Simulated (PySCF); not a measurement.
# CH₉AsGaN: core binding energies at several levels of theory


The runs use PySCF 2.14.0, with density-fitted response routines of our own; the level of theory stands in each step. All values are computed, except where a source is named. Atoms count from 0, in the outputs and in this text.

## 1. The starting structure

13 atoms, charge 0, multiplicity 1; geometry from: GFN2-xTB. The atoms were then displaced at random by about 0.01 Å, so the start is not that level's minimum.

Bonds of the start (Å): C0–N1 1.43, N1–Ga2 1.82, Ga2–As3 2.84, C0–H4 1.10, C0–H5 1.12, C0–H6 1.09, N1–H7 1.00, Ga2–H8 1.53, Ga2–H9 1.56, As3–H10 1.51, As3–H11 1.49, As3–H12 1.52.

## 2. Geometry optimisation at PBE0-D3(BJ)/def2-SVP

The job: settings as JSON, then the geometry in Å.

```
{"job": {"xc": "PBE0", "basis": "def2-SVP", "d3": "d3bj", "grid": 1, "shake": 0.01, "kind": "geom"}, "charge": 0, "multiplicity": 1}
C     -1.636910     0.807540    -0.477750
N     -1.128070    -0.338920     0.209130
Ga    -0.061240    -1.600410    -0.545120
As     2.208900     0.000300     0.041560
H     -1.318560     1.763230    -0.032280
H     -2.756660     0.842300    -0.496310
H     -1.293150     0.810180    -1.516960
H     -1.514160    -0.412480     1.131790
H      0.149900    -1.522110    -2.053710
H      0.269170    -2.861150     0.311960
H      1.895000     0.739120     1.317240
H      3.566360     0.601580    -0.001050
H      1.625230     1.153940    -0.760060
```

Command:

```bash
> OMP_NUM_THREADS=1 python probes_run.py task.json out
```

This one command runs all jobs of the session in turn.

What it wrote:

```text
step   0  E = -4257.74505509  max force = 0.016853
step   1  E = -4257.74981034  max force = 0.007185
step   2  E = -4257.75029529  max force = 0.003283
step   3  E = -4257.75051720  max force = 0.003011
step   4  E = -4257.75068861  max force = 0.001839
step   5  E = -4257.75084002  max force = 0.001077
step   6  E = -4257.75089158  max force = 0.001209
step   7  E = -4257.75096243  max force = 0.000780
step   8  E = -4257.75098219  max force = 0.000478
step   9  E = -4257.75099337  max force = 0.000442
optimisation converged
```

Wall time 1.9 min (1 thread of Arm Neoverse V1, shared host); peak memory 0.52 GiB.

The steps of the relaxation:

| step | energy from step 0 (eV) | largest force component (eV/Å) |
| --- | --- | --- |
| 0 | 0.0000 | 0.8666 |
| 1 | -0.1294 | 0.3695 |
| 2 | -0.1426 | 0.1688 |
| 3 | -0.1486 | 0.1548 |
| 4 | -0.1533 | 0.0946 |
| 5 | -0.1574 | 0.0554 |
| 6 | -0.1588 | 0.0622 |
| 7 | -0.1607 | 0.0401 |
| 8 | -0.1613 | 0.0246 |
| 9 | -0.1616 | 0.0227 |

Distances of close pairs at the start and the end, largest changes first:

| bond | before (Å) | after (Å) | change (Å) |
| --- | --- | --- | --- |
| Ga2–H8 | 1.525 | 1.567 | +0.042 |
| As3–H11 | 1.485 | 1.525 | +0.040 |
| N1–Ga2 | 1.816 | 1.840 | +0.024 |
| Ga2–As3 | 2.839 | 2.855 | +0.016 |
| C0–H5 | 1.120 | 1.108 | -0.013 |
| N1–H7 | 1.003 | 1.014 | +0.011 |
| As3–H10 | 1.507 | 1.516 | +0.008 |
| C0–N1 | 1.430 | 1.438 | +0.008 |

The end geometry stands in the next job.

| at the end point | value |
| --- | --- |
| point group (found at 0.08 Å tolerance) | C1 |
| rotational constants (GHz, main isotopes) | 3.422, 1.269, 0.981 |
| dipole moment (D) | 2.27 |

## 3. Core holes by ΔSCF: SCAN, X2C

The job: settings as JSON, then the geometry in Å.

```
{"job": {"kind": "xps"}, "charge": 0, "multiplicity": 1}
C     -1.709625     0.838658    -0.513332
N     -1.115310    -0.283355     0.162141
Ga    -0.088663    -1.618726    -0.577927
As     2.136852     0.074640    -0.003794
H     -1.368489     1.818285    -0.122659
H     -2.816078     0.842290    -0.461571
H     -1.447201     0.816313    -1.583311
H     -1.326450    -0.314425     1.153404
H      0.021756    -1.598439    -2.141214
H      0.300310    -2.803861     0.369597
H      2.016613     0.459090     1.457384
H      3.642066     0.306899    -0.081339
H      1.760355     1.445854    -0.528928
```

Method: delta-SCF UKS SCAN, pcX-2 on the ionised atom, pcseg-1 elsewhere, spin-free X2C.

What it wrote:

```text
ground state, core basis on atom 0 (C), 158 functions
  cycle   1  E = -4293.29965263  |g| = 4.94e-01
  cycle   2  E = -4292.99694501  |g| = 1.15e+00
  cycle   3  E = -4293.35275244  |g| = 1.57e-01
  cycle   4  E = -4293.35981601  |g| = 5.01e-02
  cycle   5  E = -4293.36040955  |g| = 1.49e-02
  cycle   6  E = -4293.36046850  |g| = 3.28e-03
  cycle   7  E = -4293.36047744  |g| = 9.79e-04
  cycle   8  E = -4293.36047883  |g| = 2.12e-04
  E(ground) = -4293.52355142 Eh
hole in C 1s of atom 0
  cycle   1  E = -4282.10228322  |g| = 1.50e+00
  cycle   2  E = -4281.30085059  |g| = 1.89e+00
  cycle   3  E = -4282.61155411  |g| = 3.32e-01
  cycle   4  E = -4282.65091448  |g| = 1.42e-01
  cycle   5  E = -4282.65863430  |g| = 7.08e-02
  cycle   6  E = -4282.66074119  |g| = 1.31e-02
  cycle   7  E = -4282.66084029  |g| = 5.69e-03
  cycle   8  E = -4282.66087192  |g| = 2.05e-03
  cycle   9  E = -4282.66087573  |g| = 1.10e-03
  cycle  10  E = -4282.66087611  |g| = 3.40e-04
  E(ion) = -4282.82280106 Eh   <S^2> = 0.7706   hole on atom = 1.000   binding energy = 291.182 eV
ground state, core basis on atom 1 (N), 158 functions
  cycle   1  E = -4293.37477086  |g| = 7.36e-02
  cycle   2  E = -4293.37473594  |g| = 2.25e-02
  cycle   3  E = -4293.37466452  |g| = 2.91e-02
  cycle   4  E = -4293.37483770  |g| = 6.99e-03
  cycle   5  E = -4293.37485219  |g| = 5.44e-04
  cycle   6  E = -4293.37485114  |g| = 1.01e-04
  E(ground) = -4293.53629041 Eh
hole in N 1s of atom 1
  cycle   1  E = -4277.81782243  |g| = 1.87e+00
  cycle   2  E = -4277.06897505  |g| = 2.15e+00
  cycle   3  E = -4278.49551247  |g| = 3.78e-01
  cycle   4  E = -4278.54249279  |g| = 8.63e-02
  cycle   5  E = -4278.54606341  |g| = 3.09e-02
  cycle   6  E = -4278.54671563  |g| = 5.93e-03
  cycle   7  E = -4278.54673934  |g| = 1.87e-03
  cycle   8  E = -4278.54674314  |g| = 8.43e-04
  cycle   9  E = -4278.54674192  |g| = 3.40e-04
  E(ion) = -4278.70780144 Eh   <S^2> = 0.7668   hole on atom = 1.000   binding energy = 403.504 eV
```

It took 20 s on 1 thread of Arm Neoverse V1, shared host; peak memory 0.49 GiB.

Binding energies by hole, beside the orbital energy of the ground state; the difference holds orbital relaxation and, for a density functional, its self-interaction error:

| hole | stands for | environment | ΔSCF (eV) | −ε (eV) | ⟨S²⟩ |
| --- | --- | --- | --- | --- | --- |
| C1s on C0 | C0 | methyl carbon bonded to N | 291.18 | 274.0 | 0.771 |
| N1s on N1 | N1 | nitrogen bonded to C, Ga, H | 403.50 | 385.2 | 0.767 |

## 4. Core-electron binding energies: B3LYP, X2C

The job, as its differences from that of step 3:

```diff
@@ -1,2 +1,2 @@
-{"job": {"kind": "xps"}, "charge": 0, "multiplicity": 1}
+{"job": {"kind": "xps", "xc": "B3LYP"}, "charge": 0, "multiplicity": 1}
 C     -1.709625     0.838658    -0.513332
```

With the program's defaults for keys left out, this is: delta-SCF UKS B3LYP, pcX-2 on the ionised atom, pcseg-1 elsewhere, spin-free X2C.

What it wrote:

```text
ground state, core basis on atom 0 (C), 158 functions
  cycle   1  E = -4293.27282483  |g| = 4.40e-01
  cycle   2  E = -4293.13587913  |g| = 8.59e-01
  cycle   3  E = -4293.31973499  |g| = 9.53e-02
  cycle   4  E = -4293.32203622  |g| = 3.01e-02
  cycle   5  E = -4293.32224495  |g| = 7.65e-03
  cycle   6  E = -4293.32226075  |g| = 1.76e-03
  cycle   7  E = -4293.32226672  |g| = 2.59e-04
  E(ground) = -4293.32816800 Eh
hole in C 1s of atom 0
  cycle   1  E = -4282.06689956  |g| = 1.51e+00
  cycle   2  E = -4281.52809073  |g| = 1.75e+00
  cycle   3  E = -4282.59050141  |g| = 2.61e-01
  cycle   4  E = -4282.61785141  |g| = 4.20e-02
  cycle   5  E = -4282.61870238  |g| = 1.18e-02
  cycle   6  E = -4282.61880110  |g| = 2.90e-03
  cycle   7  E = -4282.61880722  |g| = 1.49e-03
  cycle   8  E = -4282.61880773  |g| = 9.82e-04
  cycle   9  E = -4282.61880920  |g| = 2.92e-04
  E(ion) = -4282.62471041 Eh   <S^2> = 0.7604   hole on atom = 1.000   binding energy = 291.256 eV
ground state, core basis on atom 1 (N), 158 functions
  cycle   1  E = -4293.33506806  |g| = 5.49e-02
  cycle   2  E = -4293.33485186  |g| = 3.86e-02
  cycle   3  E = -4293.33493923  |g| = 3.29e-02
  cycle   4  E = -4293.33516847  |g| = 1.80e-03
  cycle   5  E = -4293.33517030  |g| = 2.63e-04
  E(ground) = -4293.34113316 Eh
hole in N 1s of atom 1
  cycle   1  E = -4277.78904667  |g| = 1.88e+00
  cycle   2  E = -4277.17196942  |g| = 2.10e+00
  cycle   3  E = -4278.47890455  |g| = 2.98e-01
  cycle   4  E = -4278.50843284  |g| = 6.05e-02
  cycle   5  E = -4278.50995392  |g| = 1.64e-02
  cycle   6  E = -4278.51009904  |g| = 3.41e-03
  cycle   7  E = -4278.51010585  |g| = 1.15e-03
  cycle   8  E = -4278.51010794  |g| = 4.77e-04
  E(ion) = -4278.51590263 Eh   <S^2> = 0.7592   hole on atom = 1.000   binding energy = 403.415 eV
```

Run time: 28 s. Hardware: 1 thread of Arm Neoverse V1, shared host; peak memory 0.65 GiB.

Binding energies by hole, beside the orbital energy of the ground state; the difference holds orbital relaxation and, for a density functional, its self-interaction error:

| hole | stands for | environment | ΔSCF (eV) | −ε (eV) | ⟨S²⟩ |
| --- | --- | --- | --- | --- | --- |
| C1s on C0 | C0 | methyl carbon bonded to N | 291.26 | 277.4 | 0.760 |
| N1s on N1 | N1 | nitrogen bonded to C, Ga, H | 403.42 | 388.9 | 0.759 |

## 5. X-ray photoelectron lines: PBE0, X2C

The job, as its differences from that of step 4:

```diff
@@ -1,2 +1,2 @@
-{"job": {"kind": "xps", "xc": "B3LYP"}, "charge": 0, "multiplicity": 1}
+{"job": {"kind": "xps", "xc": "PBE0"}, "charge": 0, "multiplicity": 1}
 C     -1.709625     0.838658    -0.513332
```

Level: delta-SCF UKS PBE0, pcX-2 on the ionised atom, pcseg-1 elsewhere, spin-free X2C.

What it wrote:

```text
ground state, core basis on atom 0 (C), 158 functions
  cycle   1  E = -4292.52132706  |g| = 3.85e-01
  cycle   2  E = -4292.45262621  |g| = 6.57e-01
  cycle   3  E = -4292.55878474  |g| = 7.10e-02
  cycle   4  E = -4292.56002574  |g| = 2.21e-02
  cycle   5  E = -4292.56014923  |g| = 5.29e-03
  cycle   6  E = -4292.56015630  |g| = 1.21e-03
  cycle   7  E = -4292.56015910  |g| = 1.98e-04
  E(ground) = -4292.56561696 Eh
hole in C 1s of atom 0
  cycle   1  E = -4281.32805348  |g| = 1.51e+00
  cycle   2  E = -4280.94981234  |g| = 1.61e+00
  cycle   3  E = -4281.85316071  |g| = 2.49e-01
  cycle   4  E = -4281.87794212  |g| = 3.83e-02
  cycle   5  E = -4281.87856133  |g| = 1.66e-02
  cycle   6  E = -4281.87869489  |g| = 5.72e-03
  cycle   7  E = -4281.87871304  |g| = 1.93e-03
  cycle   8  E = -4281.87871886  |g| = 7.40e-04
  cycle   9  E = -4281.87871809  |g| = 2.09e-04
  E(ion) = -4281.88417838 Eh   <S^2> = 0.7637   hole on atom = 1.000   binding energy = 290.657 eV
ground state, core basis on atom 1 (N), 158 functions
  cycle   1  E = -4292.57363994  |g| = 7.40e-02
  cycle   2  E = -4292.57351399  |g| = 3.25e-02
  cycle   3  E = -4292.57344023  |g| = 3.74e-02
  cycle   4  E = -4292.57373706  |g| = 2.62e-03
  cycle   5  E = -4292.57373990  |g| = 2.32e-04
  E(ground) = -4292.57922714 Eh
hole in N 1s of atom 1
  cycle   1  E = -4277.04270042  |g| = 1.88e+00
  cycle   2  E = -4276.57085933  |g| = 1.98e+00
  cycle   3  E = -4277.73715863  |g| = 2.82e-01
  cycle   4  E = -4277.76408610  |g| = 5.37e-02
  cycle   5  E = -4277.76526425  |g| = 1.38e-02
  cycle   6  E = -4277.76536419  |g| = 3.17e-03
  cycle   7  E = -4277.76537058  |g| = 1.17e-03
  cycle   8  E = -4277.76537091  |g| = 4.69e-04
  E(ion) = -4277.77071811 Eh   <S^2> = 0.7614   hole on atom = 1.000   binding energy = 402.960 eV
```

Wall time 31 s (1 thread of Arm Neoverse V1, shared host); peak memory 0.65 GiB.

The holes in one table. −ε is the ground-state orbital energy:

| hole | stands for | environment | ΔSCF (eV) | −ε (eV) | ⟨S²⟩ |
| --- | --- | --- | --- | --- | --- |
| C1s on C0 | C0 | methyl carbon bonded to N | 290.66 | 278.7 | 0.764 |
| N1s on N1 | N1 | nitrogen bonded to C, Ga, H | 402.96 | 390.7 | 0.761 |

## 6. Core holes by ΔSCF: PBE, X2C

The job, as its differences from that of step 5:

```diff
@@ -1,2 +1,2 @@
-{"job": {"kind": "xps", "xc": "PBE0"}, "charge": 0, "multiplicity": 1}
+{"job": {"kind": "xps", "xc": "PBE"}, "charge": 0, "multiplicity": 1}
 C     -1.709625     0.838658    -0.513332
```

With the program's defaults for keys left out, this is: delta-SCF UKS PBE, pcX-2 on the ionised atom, pcseg-1 elsewhere, spin-free X2C.

What it wrote:

```text
ground state, core basis on atom 0 (C), 158 functions
  cycle   1  E = -4292.38805792  |g| = 5.24e-01
  cycle   2  E = -4291.86893685  |g| = 1.44e+00
  cycle   3  E = -4292.44533065  |g| = 2.25e-01
  cycle   4  E = -4292.45969014  |g| = 6.64e-02
  cycle   5  E = -4292.46064974  |g| = 2.29e-02
  cycle   6  E = -4292.46079442  |g| = 6.03e-03
  cycle   7  E = -4292.46080503  |g| = 1.29e-03
  cycle   8  E = -4292.46080271  |g| = 2.80e-04
  E(ground) = -4292.46814070 Eh
hole in C 1s of atom 0
  cycle   1  E = -4281.23914562  |g| = 1.52e+00
  cycle   2  E = -4279.52027016  |g| = 2.36e+00
  cycle   3  E = -4281.63925590  |g| = 5.30e-01
  cycle   4  E = -4281.68377692  |g| = 4.95e-01
  cycle   5  E = -4281.78830534  |g| = 8.83e-02
  cycle   6  E = -4281.79186345  |g| = 2.53e-02
  cycle   7  E = -4281.79228673  |g| = 6.32e-03
  cycle   8  E = -4281.79231262  |g| = 1.42e-03
  cycle   9  E = -4281.79231179  |g| = 4.40e-04
  E(ion) = -4281.79964869 Eh   <S^2> = 0.7610   hole on atom = 1.000   binding energy = 290.304 eV
ground state, core basis on atom 1 (N), 158 functions
  cycle   1  E = -4292.47353489  |g| = 9.29e-02
  cycle   2  E = -4292.47267044  |g| = 6.71e-02
  cycle   3  E = -4292.47204159  |g| = 8.52e-02
  cycle   4  E = -4292.47369003  |g| = 4.96e-03
  cycle   5  E = -4292.47369517  |g| = 7.69e-04
  cycle   6  E = -4292.47369470  |g| = 2.03e-04
  E(ground) = -4292.48108349 Eh
hole in N 1s of atom 1
  cycle   1  E = -4276.94889005  |g| = 1.89e+00
  cycle   2  E = -4275.82916355  |g| = 2.40e+00
  cycle   3  E = -4277.61201681  |g| = 3.99e-01
  cycle   4  E = -4277.66534005  |g| = 1.26e-01
  cycle   5  E = -4277.67342628  |g| = 3.51e-02
  cycle   6  E = -4277.67434419  |g| = 5.68e-03
  cycle   7  E = -4277.67436028  |g| = 1.15e-03
  cycle   8  E = -4277.67435961  |g| = 3.59e-04
  E(ion) = -4277.68155128 Eh   <S^2> = 0.7593   hole on atom = 1.000   binding energy = 402.716 eV
```

Run time: 12 s. Hardware: 1 thread of Arm Neoverse V1, shared host; peak memory 0.48 GiB.

Binding energies by hole, beside the orbital energy of the ground state; the difference holds orbital relaxation and, for a density functional, its self-interaction error:

| hole | stands for | environment | ΔSCF (eV) | −ε (eV) | ⟨S²⟩ |
| --- | --- | --- | --- | --- | --- |
| C1s on C0 | C0 | methyl carbon bonded to N | 290.30 | 269.5 | 0.761 |
| N1s on N1 | N1 | nitrogen bonded to C, Ga, H | 402.72 | 380.0 | 0.759 |

## 7. X-ray photoelectron lines: HF, X2C

The job, as its differences from that of step 6:

```diff
@@ -1,2 +1,2 @@
-{"job": {"kind": "xps", "xc": "PBE"}, "charge": 0, "multiplicity": 1}
+{"job": {"kind": "xps", "xc": "HF"}, "charge": 0, "multiplicity": 1}
 C     -1.709625     0.838658    -0.513332
```

Method: delta-SCF UKS HF, pcX-2 on the ionised atom, pcseg-1 elsewhere, spin-free X2C.

What it wrote:

```text
ground state, core basis on atom 0 (C), 158 functions
  cycle   1  E = -4289.08442107  |g| = 3.38e-01
  cycle   2  E = -4289.12751071  |g| = 1.26e-01
  cycle   3  E = -4289.13205780  |g| = 5.81e-02
  cycle   4  E = -4289.13305667  |g| = 8.51e-03
  cycle   5  E = -4289.13308705  |g| = 2.54e-03
  cycle   6  E = -4289.13309026  |g| = 6.11e-04
  cycle   7  E = -4289.13309049  |g| = 1.28e-04
  E(ground) = -4289.13309049 Eh
hole in C 1s of atom 0
  cycle   1  E = -4277.88886130  |g| = 1.49e+00
  cycle   2  E = -4278.24560064  |g| = 7.58e-01
  cycle   3  E = -4278.43212454  |g| = 1.07e-01
  cycle   4  E = -4278.43693830  |g| = 2.41e-02
  cycle   5  E = -4278.43754814  |g| = 1.65e-02
  cycle   6  E = -4278.43799487  |g| = 9.50e-03
  cycle   7  E = -4278.43823736  |g| = 2.78e-03
  cycle   8  E = -4278.43825652  |g| = 6.65e-04
  cycle   9  E = -4278.43825730  |g| = 1.94e-04
  E(ion) = -4278.43825730 Eh   <S^2> = 0.7905   hole on atom = 1.000   binding energy = 291.021 eV
ground state, core basis on atom 1 (N), 158 functions
  cycle   1  E = -4289.14881071  |g| = 3.24e-02
  cycle   2  E = -4289.14893213  |g| = 6.44e-03
  cycle   3  E = -4289.14894058  |g| = 3.61e-03
  cycle   4  E = -4289.14894334  |g| = 5.17e-04
  cycle   5  E = -4289.14894348  |g| = 1.85e-04
  E(ground) = -4289.14894348 Eh
hole in N 1s of atom 1
  cycle   1  E = -4273.62615780  |g| = 1.85e+00
  cycle   2  E = -4274.02731299  |g| = 1.07e+00
  cycle   3  E = -4274.33757104  |g| = 1.12e-01
  cycle   4  E = -4274.34220111  |g| = 2.22e-02
  cycle   5  E = -4274.34274825  |g| = 1.23e-02
  cycle   6  E = -4274.34297714  |g| = 5.30e-03
  cycle   7  E = -4274.34302623  |g| = 1.68e-03
  cycle   8  E = -4274.34303096  |g| = 5.00e-04
  cycle   9  E = -4274.34303136  |g| = 1.75e-04
  E(ion) = -4274.34303136 Eh   <S^2> = 0.7782   hole on atom = 1.000   binding energy = 402.889 eV
```

Wall time 20 s (1 thread of Arm Neoverse V1, shared host); peak memory 0.57 GiB.

Binding energies by hole, beside the orbital energy of the ground state; the difference holds orbital relaxation and, for a density functional, its self-interaction error:

| hole | stands for | environment | ΔSCF (eV) | −ε (eV) | ⟨S²⟩ |
| --- | --- | --- | --- | --- | --- |
| C1s on C0 | C0 | methyl carbon bonded to N | 291.02 | 306.0 | 0.790 |
| N1s on N1 | N1 | nitrogen bonded to C, Ga, H | 402.89 | 422.4 | 0.778 |

## 8. Core holes by ΔSCF: SCAN, X2C

The job, as its differences from that of step 7:

```diff
@@ -1,2 +1,2 @@
-{"job": {"kind": "xps", "xc": "HF"}, "charge": 0, "multiplicity": 1}
+{"job": {"kind": "xps", "basis": "pcX-1"}, "charge": 0, "multiplicity": 1}
 C     -1.709625     0.838658    -0.513332
```

With the program's defaults for keys left out, this is: delta-SCF UKS SCAN, pcX-1 on the ionised atom, pcseg-1 elsewhere, spin-free X2C.

What it wrote:

```text
ground state, core basis on atom 0 (C), 137 functions
  cycle   1  E = -4293.28235735  |g| = 4.82e-01
  cycle   2  E = -4292.99640378  |g| = 1.12e+00
  cycle   3  E = -4293.33367453  |g| = 1.48e-01
  cycle   4  E = -4293.34003578  |g| = 4.63e-02
  cycle   5  E = -4293.34055965  |g| = 1.37e-02
  cycle   6  E = -4293.34060479  |g| = 2.97e-03
  cycle   7  E = -4293.34060628  |g| = 8.75e-04
  cycle   8  E = -4293.34060530  |g| = 1.85e-04
  E(ground) = -4293.50366599 Eh
hole in C 1s of atom 0
  cycle   1  E = -4282.08600378  |g| = 1.50e+00
  cycle   2  E = -4281.32133719  |g| = 1.85e+00
  cycle   3  E = -4282.58914368  |g| = 3.39e-01
  cycle   4  E = -4282.63040927  |g| = 1.43e-01
  cycle   5  E = -4282.63838242  |g| = 7.00e-02
  cycle   6  E = -4282.64051915  |g| = 1.19e-02
  cycle   7  E = -4282.64061634  |g| = 4.07e-03
  cycle   8  E = -4282.64063425  |g| = 1.86e-03
  cycle   9  E = -4282.64063932  |g| = 8.19e-04
  cycle  10  E = -4282.64064161  |g| = 2.78e-04
  E(ion) = -4282.80261950 Eh   <S^2> = 0.7701   hole on atom = 1.000   binding energy = 291.190 eV
ground state, core basis on atom 1 (N), 137 functions
  cycle   1  E = -4293.34204474  |g| = 5.04e-02
  cycle   2  E = -4293.34120588  |g| = 7.89e-02
  cycle   3  E = -4293.34249843  |g| = 1.51e-02
  cycle   4  E = -4293.34255163  |g| = 5.73e-03
  cycle   5  E = -4293.34255877  |g| = 3.95e-04
  E(ground) = -4293.50380849 Eh
hole in N 1s of atom 1
  cycle   1  E = -4277.79086076  |g| = 1.87e+00
  cycle   2  E = -4277.06489111  |g| = 2.11e+00
  cycle   3  E = -4278.45888108  |g| = 3.89e-01
  cycle   4  E = -4278.50922373  |g| = 7.82e-02
  cycle   5  E = -4278.51214826  |g| = 3.04e-02
  cycle   6  E = -4278.51280638  |g| = 5.44e-03
  cycle   7  E = -4278.51282571  |g| = 1.53e-03
  cycle   8  E = -4278.51282648  |g| = 7.51e-04
  cycle   9  E = -4278.51282925  |g| = 2.46e-04
  E(ion) = -4278.67430539 Eh   <S^2> = 0.7662   hole on atom = 1.000   binding energy = 403.531 eV
```

It took 16 s on 1 thread of Arm Neoverse V1, shared host; peak memory 0.44 GiB.

The holes in one table. −ε is the ground-state orbital energy:

| hole | stands for | environment | ΔSCF (eV) | −ε (eV) | ⟨S²⟩ |
| --- | --- | --- | --- | --- | --- |
| C1s on C0 | C0 | methyl carbon bonded to N | 291.19 | 273.9 | 0.770 |
| N1s on N1 | N1 | nitrogen bonded to C, Ga, H | 403.53 | 385.0 | 0.766 |

(Part 1 of 2 ends here.)
